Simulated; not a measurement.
# Sn3Se2: one candidate structure

Aim: relax Sn3Se2 from this start, anti-tetradymite type (R-3m, No. 166), and see where it ends.

Computed with an electronic-structure code (DFT PBE, scalar-relativistic, plane waves, PAW, unless a step's input says otherwise).

1 further run of the same task is left out (it didn't finish).

## Step 1: The structure to begin with

The structure is trigonal, space group R-3m (No. 166). The conventional cell has a = 4.029 Å, b = 4.029 Å, c = 28.013 Å, α = 90.00°, β = 90.00°, γ = 120.00°. Sn (site symmetry -3m) has 6 Se at 2.98 Å as nearest neighbours. Sn (site symmetry 3m) has 3 Se at 2.82 Å as nearest neighbours. Se (site symmetry 3m) has 6 Sn at 2.82 to 2.98 Å as nearest neighbours.

Structure file:

```cif
data_structure
_symmetry_space_group_name_H-M 'R-3m:H'
_symmetry_Int_Tables_number 166
_cell_length_a 4.0287
_cell_length_b 4.0287
_cell_length_c 28.0128
_cell_angle_alpha 90.000
_cell_angle_beta 90.000
_cell_angle_gamma 120.000
_cell_volume 393.75
loop_
_atom_site_label
_atom_site_type_symbol
_atom_site_symmetry_multiplicity
_atom_site_Wyckoff_symbol
_atom_site_fract_x
_atom_site_fract_y
_atom_site_fract_z
_atom_site_occupancy
Sn1 Sn 3 a 0.00000 0.00000 0.00000 1
Sn2 Sn 6 c 0.00000 0.00000 0.20950 1
Se1 Se 6 c 0.33333 0.66667 0.06667 1
```

## Step 2: A first look at the start

Contents of input.yaml:

```yaml
crystal:
  lattice:
    - [2.0143614775, 1.1629921413, 9.3375872444]
    - [-2.0143614775, 1.1629921413, 9.3375872444]
    - [0.0, -2.3259842825, 9.3375872444]
  atoms:
    - { symbol: Sn, position: [0.0, 0.0, 0.0] }
    - { symbol: Sn, position: [0.2095, 0.2095, 0.2095] }
    - { symbol: Sn, position: [0.7905, 0.7905, 0.7905] }
    - { symbol: Se, position: [0.4, 0.4, 0.4] }
    - { symbol: Se, position: [0.6, 0.6, 0.6] }
basis:
  ecutwfc: 420
kpoints:
  mp_grid: { grid: [6, 6, 6] }
hamiltonian:
  xc: pbe
scf:
  occupations: { method: gaussian, width: 0.1 }
  lower_state_search: "off"
output:
  forces: true
  stress: true
  eigenvalues: true
```

Launch:

```
$ dft run input.yaml --threads 1 --pin off --max-ram 2560MiB --backend cpu --events-out ev --progress --plain --runs-dir out
```

Log, cut to the lines that bear on the results:

```text
[...]
SCF converged after 8 iterations
Free energy (F): -29011.554858 eV
[...]
E sigma→0 (E₀):  -29011.547884 eV
Entropy (-TS):   -0.013949 eV (-2.790 meV/atom)
Fermi energy:    10.526274 eV
[...]
--- Forces (eV/Å), atoms counted from 1 ---
  atom   1  Sn     0.00000000    -0.00000000    -0.00000000
  atom   2  Sn    -0.00000000    -0.00000000    -1.09297317
  atom   3  Sn     0.00000000     0.00000000     1.09297317
  atom   4  Se     0.00000000    -0.00000000    -0.56848642
  atom   5  Se     0.00000000     0.00000000     0.56848642
[...]
--- Stress (GPa, compression-positive) ---
        3.333615      -0.000000       0.000000
        0.000000       3.333615       0.000000
        0.000000       0.000000       6.485196
  P = ⅓ Tr σ = 4.3841 GPa (43.841 kbar)
--- Band table (eV; the first three rows and the last of 32) ---
[...]
```

Run time: 12 s. Hardware: 1 thread of Arm Neoverse V1, shared host; peak memory 0.44 GiB.

Read-out: pressure 4.4 GPa, largest force 1.09 eV/Å, gap on this mesh none (metal). Stress or forces are large, so a loose relaxation on a coarse mesh comes first.

## Step 3: Coarse relaxation

input.yaml: that of step 2 with these lines changed.

```diff
@@ -24 +24,6 @@
   eigenvalues: true
+relax:
+  adjacent_minimum: "off"
+  f_tol: 0.04
+  max_steps: 70
+  cell: { stress_tol: 0.4 }
```

Launch:

```
$ dft run input.yaml --threads 1 --pin off --max-ram 2560MiB --backend cpu --events-out ev --progress --plain --runs-dir out
```

Log:

```text
Warning: RAYON_NUM_THREADS=1 ignored (pool sized by the plan → 1); use --threads N
basis.fft_grid_basis auto: the FFT boxes are laid along the combinations [[1, 0, -1], [0, 1, -1], [0, 0, 1]] of the cell's own vectors, 4.029, 4.029 and 9.623 Å long. The dense box has 27×27×72 points. Along the cell's own vectors, as sized, it would have 72×72×72, 7.11 times as many. Of the 12 symmetry operations that the crystal satisfies within crystal.symmetry.tolerance (time reversal apart; of a slab, those that keep its plane) the dense box along the cell's own vectors carries 12, and the one as laid loses 8 of those. basis.fft_grid_basis: typed keeps the cell's own vectors: state it where this run's energies or levels are differenced outside the engine with another run's, or held beside a run that keeps those vectors.
Engine: dft, aarch64-unknown-linux-gnu
Pseudopotentials: kind: paw
Pseudopotential: Sn, paw, valence charge 14, recommended cutoff 420 eV (normal), Sn.paw
Pseudopotential: Se, paw, valence charge 16, recommended cutoff 420 eV (normal), Se.paw
Functional definition: PBE
  parameter kappa = 0.804
  parameter beta = 0.06672455060314922
  exchange = pbe_x(kappa = kappa, mu = beta*pi^2/3)
  correlation = pbe_c(beta = beta)
Crystal: 5 atoms, lattice volume = 131.250 Å³
Basis set: ecut = 420 eV, 2569 PW (Γ), FFT grids on a1−a3, a2−a3, a3, exchange–correlation on 54×54×144 points (8 copies of the dense FFT grid, shifted against one another)
Bands: 45, of which v1, the nominal top of the filled ones, is band 37 counted from 1 (36 counted from 0)
Symmetry: 12 space group operations
Space group: R-3m (ITA 166), of the structure as read, at distance tolerance 5.1e-5 Å
k-points: 32 of 216
Non-local potential: Sn, projectors of the file, l = 0: 2, l = 1: 2, l = 2: 2, l = 3: 2
Non-local potential: Se, projectors of the file, l = 0: 2, l = 1: 2, l = 2: 3, l = 3: 1
PAW form: soft (Blöchl's): semilocal exchange-correlation on the pseudo side does not see the compensation charge
PAW one-centre angular grid: Sn, 590 points (default); XC on 64 Gauss nodes
PAW one-centre angular grid: Se, 590 points (default); XC on 64 Gauss nodes
Initial density: superposition of atomic densities (neutral atoms: chi_scale 0, normalization atom), corrected by the library's trained network
Initial wavefunctions: pseudopotential atomic-orbital guess
Functional: x = pbe(κ = 0.804, μ = 0.2195149727645171), c = pbe(β = 0.06672455060314922)
SCF iter   1: F=—  HF=-29011.562332 eV  |F-HF|=—  |Δ(HF+E_count)|=         —  Δρ=2.17e-3  dr2=2.60e-2  ethr=1.77e-3  ⟨swp⟩=7.8  Hψ=5838  notcnv=0  defer=2
preconditioner: auto → Kerker (q_TF=auto, 2.480 Å⁻¹)  [metal: Δε(μ)=0.040 eV  Ē_g=17.557 eV  σ=0.100 eV  W_gap=0.22  n_scr=36 (ndim 8)  ℏωp=23.8 eV  f_vac=0.000  D(μ)=2.71/eV (n_scr^D=16)]
SCF iter   2: F=—  HF=-29011.557259 eV  |F-HF|=—  |Δ(HF+E_count)|=   5.07e-3  Δρ=1.32e-3  dr2=1.27e-2  ethr=3.52e-5  ⟨swp⟩=1.5  Hψ=1722  notcnv=0  defer=3
SCF iter   3: F=—  HF=-29011.555070 eV  |F-HF|=—  |Δ(HF+E_count)|=   2.19e-3  Δρ=5.33e-4  dr2=8.13e-4  ethr=1.71e-5  ⟨swp⟩=2.0  Hψ=1600  notcnv=0  defer=3
SCF iter   4: F=—  HF=-29011.554858 eV  |F-HF|=—  |Δ(HF+E_count)|=   2.12e-4  Δρ=2.19e-4  dr2=1.40e-4  ethr=1.10e-6  ⟨swp⟩=2.8  Hψ=2509  notcnv=0  defer=3
SCF iter   5: F=—  HF=-29011.554859 eV  |F-HF|=—  |Δ(HF+E_count)|=   4.93e-7  Δρ=9.08e-5  dr2=1.96e-5  ethr=1.89e-7  ⟨swp⟩=2.8  Hψ=2596  notcnv=0  defer=3
SCF iter   6: F=—  HF=-29011.554858 eV  |F-HF|=—  |Δ(HF+E_count)|=   2.26e-7  Δρ=4.23e-5  dr2=3.73e-6  ethr=2.64e-8  ⟨swp⟩=2.0  Hψ=2546  notcnv=0  defer=3
SCF iter   7: F=—  HF=-29011.554858 eV  |F-HF|=—  |Δ(HF+E_count)|=   3.76e-8  Δρ=1.28e-5  dr2=4.06e-7  ethr=5.04e-9  ⟨swp⟩=2.0  Hψ=2543  notcnv=0  defer=3
SCF iter   8: F=-29011.554858 eV  HF=-29011.554858 eV  |F-HF|=8.09e-9  |Δ(HF+E_count)|=   3.84e-8  Δρ=4.31e-6  dr2=4.08e-8  ethr=1.35e-10  ⟨swp⟩=9.9  Hψ=6779  notcnv=0
SCF 1 converged in 8 iterations: F = -29011.554858 eV  dr2 = 4.08e-8
relax step   1: F+E_penalty+E_count = -29011.55485836 eV  Δ(F+E_penalty+E_count) = +0.000e0 eV  max|allowed force component| = 1.093e0 eV/Å  Δτ_max = 0.0000 Å  P = +4.384 GPa  Ω = 131.250 Å³  (8 SCF iters, dr2 threshold 1.00e-7 eV, accepted)
Crystal: 5 atoms, lattice volume = 140.527 Å³
Basis set: ecut = 420 eV, 2733 PW (Γ), FFT grids on a1−a3, a2−a3, a3, exchange–correlation on 54×54×144 points (8 copies of the dense FFT grid, shifted against one another)
Initial density: handed on by an earlier stage of this run
Initial wavefunctions: those handed on with the density
iter 1 solved again at ethr=1.42e-4 eV; its pass at ethr=3.10e-3 eV (dr2=1.05e-1 eV) is discarded
SCF iter   1: F=—  HF=-29011.817597 eV  |F-HF|=—  |Δ(HF+E_count)|=         —  Δρ=6.87e-3  dr2=1.03e-1  ethr=1.42e-4  ⟨swp⟩=1.7  Hψ=7722  notcnv=0
preconditioner: auto → Kerker (q_TF=auto, 2.452 Å⁻¹)  [metal: Δε(μ)=0.064 eV  Ē_g=17.289 eV  σ=0.100 eV  W_gap=0.35  n_scr=36 (ndim 8)  ℏωp=23.0 eV  f_vac=0.007  D(μ)=2.61/eV (n_scr^D=10)]
SCF iter   2: F=—  HF=-29011.796699 eV  |F-HF|=—  |Δ(HF+E_count)|=   2.09e-2  Δρ=3.63e-3  dr2=3.52e-2  ethr=1.40e-4  ⟨swp⟩=1.3  Hψ=1591  notcnv=0
SCF iter   3: F=—  HF=-29011.789848 eV  |F-HF|=—  |Δ(HF+E_count)|=   6.85e-3  Δρ=1.01e-3  dr2=4.18e-3  ethr=4.75e-5  ⟨swp⟩=2.1  Hψ=2619  notcnv=0
SCF iter   4: F=—  HF=-29011.789181 eV  |F-HF|=—  |Δ(HF+E_count)|=   6.66e-4  Δρ=5.43e-4  dr2=1.24e-3  ethr=5.65e-6  ⟨swp⟩=2.0  Hψ=2611  notcnv=0
SCF iter   5: F=—  HF=-29011.789044 eV  |F-HF|=—  |Δ(HF+E_count)|=   1.38e-4  Δρ=2.09e-4  dr2=1.10e-4  ethr=1.67e-6  ⟨swp⟩=2.9  Hψ=2501  notcnv=0
SCF iter   6: F=—  HF=-29011.789070 eV  |F-HF|=—  |Δ(HF+E_count)|=   2.69e-5  Δρ=8.59e-5  dr2=1.39e-5  ethr=1.48e-7  ⟨swp⟩=2.0  Hψ=1840  notcnv=0
SCF iter   7: F=—  HF=-29011.789079 eV  |F-HF|=—  |Δ(HF+E_count)|=   8.58e-6  Δρ=2.08e-5  dr2=1.16e-6  ethr=1.88e-8  ⟨swp⟩=2.1  Hψ=2633  notcnv=0
SCF iter   8: F=-29011.789079 eV  HF=-29011.789079 eV  |F-HF|=2.63e-8  |Δ(HF+E_count)|=   4.72e-7  Δρ=6.66e-6  dr2=1.32e-7  ethr=6.76e-10  ⟨swp⟩=7.0  Hψ=6498  notcnv=0
SCF 2 converged in 8 iterations: F = -29011.789079 eV  dr2 = 1.32e-7
relax step   2: F+E_penalty+E_count = -29011.78907947 eV  Δ(F+E_penalty+E_count) = -2.342e-1 eV  max|allowed force component| = 3.678e-1 eV/Å  Δτ_max = 0.1807 Å  P = -1.129 GPa  Ω = 140.527 Å³  energy of the carried Pulay correction = -1.570e-3 eV  (8 SCF iters, dr2 threshold 5.00e-7 eV, accepted)
Crystal: 5 atoms, lattice volume = 138.655 Å³
iter 1 solved again at ethr=1.36e-5 eV; its pass at ethr=3.10e-3 eV (dr2=1.01e-2 eV) is discarded
SCF iter   1: F=—  HF=-29011.833263 eV  |F-HF|=—  |Δ(HF+E_count)|=         —  Δρ=2.72e-3  dr2=1.01e-2  ethr=1.36e-5  ⟨swp⟩=2.0  Hψ=7537  notcnv=0
preconditioner: auto → Kerker (q_TF=auto, 2.457 Å⁻¹)  [metal: Δε(μ)=0.028 eV  Ē_g=17.393 eV  σ=0.100 eV  W_gap=0.16  n_scr=36 (ndim 8)  ℏωp=23.2 eV  f_vac=0.001  D(μ)=3.04/eV (n_scr^D=24)]
SCF iter   2: F=—  HF=-29011.830548 eV  |F-HF|=—  |Δ(HF+E_count)|=   2.71e-3  Δρ=1.33e-3  dr2=2.51e-3  ethr=1.36e-5  ⟨swp⟩=2.9  Hψ=2358  notcnv=0
SCF iter   3: F=—  HF=-29011.829936 eV  |F-HF|=—  |Δ(HF+E_count)|=   6.12e-4  Δρ=2.64e-4  dr2=1.26e-4  ethr=3.40e-6  ⟨swp⟩=2.0  Hψ=2621  notcnv=0
SCF iter   4: F=—  HF=-29011.829971 eV  |F-HF|=—  |Δ(HF+E_count)|=   3.49e-5  Δρ=1.09e-4  dr2=2.43e-5  ethr=1.70e-7  ⟨swp⟩=3.0  Hψ=2672  notcnv=0
SCF iter   5: F=—  HF=-29011.829973 eV  |F-HF|=—  |Δ(HF+E_count)|=   1.71e-6  Δρ=3.53e-5  dr2=4.74e-6  ethr=3.28e-8  ⟨swp⟩=2.0  Hψ=2621  notcnv=0
SCF iter   6: F=—  HF=-29011.829972 eV  |F-HF|=—  |Δ(HF+E_count)|=   5.48e-7  Δρ=2.12e-5  dr2=1.33e-6  ethr=6.41e-9  ⟨swp⟩=2.0  Hψ=2618  notcnv=0
SCF iter   7: F=-29011.829973 eV  HF=-29011.829973 eV  |F-HF|=1.20e-7  |Δ(HF+E_count)|=   3.59e-7  Δρ=5.62e-6  dr2=2.06e-7  ethr=6.76e-10  ⟨swp⟩=5.9  Hψ=6096  notcnv=0
SCF 3 converged in 7 iterations: F = -29011.829973 eV  dr2 = 2.06e-7
relax step   3: F+E_penalty+E_count = -29011.82997265 eV  Δ(F+E_penalty+E_count) = -4.089e-2 eV  max|allowed force component| = 5.775e-2 eV/Å  Δτ_max = 0.0645 Å  P = -0.274 GPa  Ω = 138.655 Å³  energy of the carried Pulay correction = -1.262e-3 eV  (7 SCF iters, dr2 threshold 5.00e-7 eV, accepted)
Crystal: 5 atoms, lattice volume = 137.475 Å³
iter 1 solved again at ethr=3.19e-6 eV; its pass at ethr=3.10e-3 eV (dr2=2.36e-3 eV) is discarded
SCF iter   1: F=—  HF=-29011.835029 eV  |F-HF|=—  |Δ(HF+E_count)|=         —  Δρ=9.11e-4  dr2=2.21e-3  ethr=3.19e-6  ⟨swp⟩=2.0  Hψ=7475  notcnv=0
preconditioner: auto → Kerker (q_TF=auto, 2.461 Å⁻¹)  [metal: Δε(μ)=0.023 eV  Ē_g=17.401 eV  σ=0.100 eV  W_gap=0.13  n_scr=36 (ndim 8)  ℏωp=23.3 eV  f_vac=0.000  D(μ)=2.85/eV (n_scr^D=18)]
SCF iter   2: F=—  HF=-29011.834721 eV  |F-HF|=—  |Δ(HF+E_count)|=   3.08e-4  Δρ=4.91e-4  dr2=8.86e-4  ethr=2.98e-6  ⟨swp⟩=1.0  Hψ=1440  notcnv=0
SCF iter   3: F=—  HF=-29011.834629 eV  |F-HF|=—  |Δ(HF+E_count)|=   9.22e-5  Δρ=1.14e-4  dr2=5.17e-5  ethr=1.20e-6  ⟨swp⟩=3.0  Hψ=2640  notcnv=0
SCF iter   4: F=—  HF=-29011.834630 eV  |F-HF|=—  |Δ(HF+E_count)|=   5.59e-7  Δρ=3.73e-5  dr2=1.27e-5  ethr=6.99e-8  ⟨swp⟩=2.1  Hψ=2303  notcnv=0
SCF iter   5: F=—  HF=-29011.834629 eV  |F-HF|=—  |Δ(HF+E_count)|=   5.36e-7  Δρ=1.55e-5  dr2=1.24e-6  ethr=1.72e-8  ⟨swp⟩=1.8  Hψ=1521  notcnv=0
SCF iter   6: F=-29011.834629 eV  HF=-29011.834629 eV  |F-HF|=1.81e-7  |Δ(HF+E_count)|=   1.45e-7  Δρ=6.19e-6  dr2=6.79e-8  ethr=5.68e-10  ⟨swp⟩=7.0  Hψ=6431  notcnv=0
SCF 4 converged in 6 iterations: F = -29011.834629 eV  dr2 = 6.79e-8
relax step   4: F+E_penalty+E_count = -29011.83462919 eV  Δ(F+E_penalty+E_count) = -4.657e-3 eV  max|allowed force component| = 1.905e-3 eV/Å  Δτ_max = 0.0177 Å  P = +0.146 GPa  Ω = 137.475 Å³  energy of the carried Pulay correction = -1.065e-3 eV  (6 SCF iters, dr2 threshold 4.20e-7 eV, accepted)
Initial wavefunctions: pseudopotential atomic-orbital guess (no wavefunctions were taken with the density)
iter 1 solved again at ethr=2.34e-7 eV; its pass at ethr=3.10e-3 eV (dr2=1.73e-4 eV) is discarded
SCF iter   1: F=—  HF=-29011.832030 eV  |F-HF|=—  |Δ(HF+E_count)|=         —  Δρ=5.25e-4  dr2=8.96e-6  ethr=2.34e-7  ⟨swp⟩=3.0  Hψ=8843  notcnv=0
preconditioner: auto → Kerker (q_TF=auto, 2.461 Å⁻¹)  [metal: Δε(μ)=0.023 eV  Ē_g=17.397 eV  σ=0.100 eV  W_gap=0.13  n_scr=36 (ndim 8)  ℏωp=23.3 eV  f_vac=0.001  D(μ)=2.85/eV (n_scr^D=18)]
SCF iter   2: F=—  HF=-29011.834744 eV  |F-HF|=—  |Δ(HF+E_count)|=   2.71e-3  Δρ=2.66e-4  dr2=2.24e-6  ethr=1.21e-8  ⟨swp⟩=2.0  Hψ=1772  notcnv=0
SCF iter   3: F=—  HF=-29011.835675 eV  |F-HF|=—  |Δ(HF+E_count)|=   9.31e-4  Δρ=1.21e-5  dr2=2.62e-8  ethr=3.02e-9  ⟨swp⟩=2.0  Hψ=1736  notcnv=0
SCF iter   4: F=—  HF=-29011.835677 eV  |F-HF|=—  |Δ(HF+E_count)|=   1.69e-6  Δρ=1.93e-6  dr2=1.20e-8  ethr=4.32e-12  ⟨swp⟩=6.8  Hψ=6397  notcnv=0
SCF iter   5: F=—  HF=-29011.835677 eV  |F-HF|=—  |Δ(HF+E_count)|=   9.33e-9  Δρ=1.01e-6  dr2=5.69e-9  ethr=1.63e-11  ⟨swp⟩=2.0  Hψ=2584  notcnv=0
SCF iter   6: F=-29011.835677 eV  HF=-29011.835677 eV  |F-HF|=4.07e-10  |Δ(HF+E_count)|=  7.28e-11  Δρ=2.97e-7  dr2=6.76e-10  ethr=4.32e-12  ⟨swp⟩=4.3  Hψ=4261  notcnv=0
SCF 5 converged in 6 iterations: F = -29011.835677 eV  dr2 = 6.76e-10
relax step   5: F+E_penalty+E_count = -29011.83567697 eV  Δ(F+E_penalty+E_count) = -1.048e-3 eV  max|allowed force component| = 2.018e-3 eV/Å  Δτ_max = 0.0000 Å  P = +0.142 GPa  Ω = 137.475 Å³  stress off target by 2.66e-1 GPa  SCF on the basis re-selected at this cell (its energy is not comparable with the rows above)  (6 SCF iters)
basis re-selected at this cell: Δ(F+E_penalty+E_count) = -1.048e-3 eV, ΔP = -0.004 GPa vs the last step (what re-selecting the basis moved, of the pressure what is left beyond the Pulay correction that the steps carried, after the strain that the cell walked since its last selection, with what the two solves' SCF thresholds leave and, on support functions, any second-order correction that the steps lacked; it is no measure of the basis error at this ecutwfc). This SCF's stress stands 2.66e-1 GPa from its target on what of the cell is left free (relax.cell.stress_tol is 4.00e-1 GPa) and its largest allowed force component is 2.02e-3 eV/Å (relax.f_tol is 4.00e-2 eV/Å): within both
SCF converged after 6 iterations
Free energy (F): -29011.835677 eV
Harris-Foulkes:  -29011.835677 eV  (|F-HF|=4.07e-10)
Internal energy: -29011.821442 eV  (E = F + TS)
E sigma→0 (E₀):  -29011.828559 eV
Entropy (-TS):   -0.014235 eV (-2.847 meV/atom)
Fermi energy:    9.531278 eV
--- Per-component energies (eV) ---
  E_band       = -1045.967266
  E_kinetic    = 791.305998
  E_local      = -7653.643624  (includes V_loc(G=0)·N_el)
  E_nonlocal   = -1288.860500
  E_hartree    = 4103.607710
  E_xc         = -1356.640820
  E_vxc        = -484.327700  (∫ρ·V_xc dr)
  E_paw        = -16225.050341  (= ΣΔE_a)
  E_vpaw       = -617.656687  (= ΣTr[D̂ρ^β])
  E_aug_tail   = -0.001175  (compensation charges beyond the density's cutoff)
  E_ewald      = -7382.538690
  E_smearing   = -0.014235  (= −TS)
  E_closure    = -0.000000  (closes the sum)
  Σ components = -29011.835677   (vs F -29011.835677, Δ=0.00e0)
--- Forces (eV/Å), atoms counted from 1 ---
  atom   1  Sn     0.00000000     0.00000000    -0.00000000
  atom   2  Sn     0.00000000     0.00000000     0.00201777
  atom   3  Sn     0.00000000    -0.00000000    -0.00201777
  atom   4  Se     0.00000000     0.00000000     0.00050913
  atom   5  Se     0.00000000    -0.00000000    -0.00050913
  max |Σ_I F_I| component: 1.16e-18 eV/Å
--- Stress (GPa, compression-positive) ---
        0.079434      -0.000000       0.000000
        0.000000       0.079434       0.000000
        0.000000       0.000000       0.266351
  P = ⅓ Tr σ = 0.1417 GPa (1.417 kbar)
--- Band table (eV; the first three rows and the last of 32) ---
  k-point 0: bands = ["-38.6072", "-38.6071", "-38.6002", "-38.6002", "-38.6001", "-38.6001", "-38.5765", "-38.5765", "-38.5765", "-38.5765", "-12.2915", "-12.2915", "-12.2505", "-12.2505", "-12.2504", "-12.2297", "-12.2297", "-12.2295", "-12.2169", "-12.2169", "-12.2035", "-12.2035", "-12.2016", "-12.1654", "-12.1654", "-4.6562", "-4.2463", "0.0434", "2.5310", "3.0377", "7.5413", "7.5413", "7.6534", "7.6534", "8.0294", "8.0508", "11.3867", "11.4870", "11.6958", "11.6958", "11.8938", "11.8938", "13.9397", "13.9397", "14.5446"]
  k-point 1: bands = ["-38.6071", "-38.6071", "-38.6002", "-38.6002", "-38.6002", "-38.6001", "-38.5765", "-38.5765", "-38.5765", "-38.5765", "-12.2929", "-12.2896", "-12.2531", "-12.2424", "-12.2388", "-12.2336", "-12.2255", "-12.2249", "-12.2197", "-12.2161", "-12.2084", "-12.2039", "-12.2035", "-12.1699", "-12.1640", "-4.4643", "-4.0871", "0.3702", "2.4220", "3.2136", "6.1550", "6.3376", "7.1100", "7.4912", "7.9111", "9.0262", "10.0095", "10.4398", "11.0584", "11.9871", "12.7248", "12.8537", "13.3137", "13.4829", "13.7075"]
  k-point 2: bands = ["-38.6071", "-38.6071", "-38.6002", "-38.6002", "-38.6002", "-38.6002", "-38.5765", "-38.5765", "-38.5763", "-38.5763", "-12.2905", "-12.2877", "-12.2574", "-12.2439", "-12.2314", "-12.2245", "-12.2245", "-12.2221", "-12.2161", "-12.2122", "-12.2067", "-12.2058", "-12.2023", "-12.1774", "-12.1626", "-4.0021", "-3.7381", "1.2641", "1.9865", "3.1829", "5.2278", "5.7871", "5.9186", "6.5721", "7.0318", "8.0071", "9.0231", "10.3252", "10.7299", "11.3880", "11.9396", "12.3777", "13.0949", "14.2069", "14.3009"]
  k-point 31: bands = ["-38.6072", "-38.6071", "-38.6002", "-38.6002", "-38.6001", "-38.6001", "-38.5765", "-38.5765", "-38.5765", "-38.5765", "-12.2914", "-12.2914", "-12.2506", "-12.2506", "-12.2506", "-12.2298", "-12.2298", "-12.2292", "-12.2164", "-12.2164", "-12.2039", "-12.2039", "-12.2018", "-12.1653", "-12.1653", "-4.6190", "-4.2996", "0.4552", "1.2884", "4.5122", "6.2926", "7.5398", "7.5398", "7.6569", "7.6569", "9.6805", "10.2104", "11.3273", "11.3273", "12.9408", "12.9408", "13.0162", "13.0418", "13.0418", "13.0927"]
--- Relaxed structure (4 steps of the walk, 4 accepted, 1 SCFs on fresh bases) ---
  F+E_penalty+E_count = -29011.83567697 eV   max|allowed force component| = 2.018e-3 eV/Å   (the final SCF, on the basis selected at the relaxed cell)
  cell:  # Å, volume = 137.4749 Å³
    - [2.005074652776749, 1.15763039054357, 9.871236579476461]
    - [-2.005074652776749, 1.15763039054357, 9.871236579476461]
    - [-4.420166944944597e-34, -2.315260781034284, 9.87123657948266]
  atoms:
    - { symbol: Sn, position: [-8.669665952931523e-20, -8.669665952931529e-20, -8.66966595195123e-20] }
    - { symbol: Sn, position: [0.20598498984148508, 0.20598498984148508, 0.2059849898414851] }
    - { symbol: Sn, position: [0.7940150101585149, 0.7940150101585149, 0.7940150101585148] }
    - { symbol: Se, position: [0.3977656610452388, 0.3977656610452388, 0.3977656610452388] }
    - { symbol: Se, position: [0.6022343389547612, 0.6022343389547612, 0.6022343389547611] }
```

Run time: 68 s. Hardware: 1 thread of Arm Neoverse V1, shared host; peak memory 0.47 GiB.

Step by step:

```
step  energy from step 1 (eV/cell)  largest force component (eV/Å)  pressure (GPa)  volume (Å³)
   1                        0.0000                          1.0930            4.38       131.25
   2                       -0.2342                          0.3678           -1.13       140.53
   3                       -0.2751                          0.0578           -0.27       138.66
   4                       -0.2798                          0.0019            0.15       137.47
   5                       -0.2808                          0.0020            0.14       137.47
```

Step 1 is the start. Step 5 repeats the geometry before it on a plane-wave basis chosen anew for that cell, so its energy need not be comparable with the rows above.

Lengths and angles in the start's conventional setting:

|  | before | after | change |
| --- | --- | --- | --- |
| a (Å) | 4.029 | 4.010 | -0.5 % |
| b (Å) | 4.029 | 4.010 | -0.5 % |
| c (Å) | 28.013 | 29.614 | +5.7 % |
| volume (Å³/atom) | 26.25 | 27.49 | +4.7 % |
| shortest distance (Å) | 2.824 | 2.972 | +5.2 % |
| space group (0.01 Å) | R-3m | R-3m | same |

The run keeps the 12 symmetry operations of the start, so it could not have lowered the symmetry.

(Continued in part 2 of 2.)
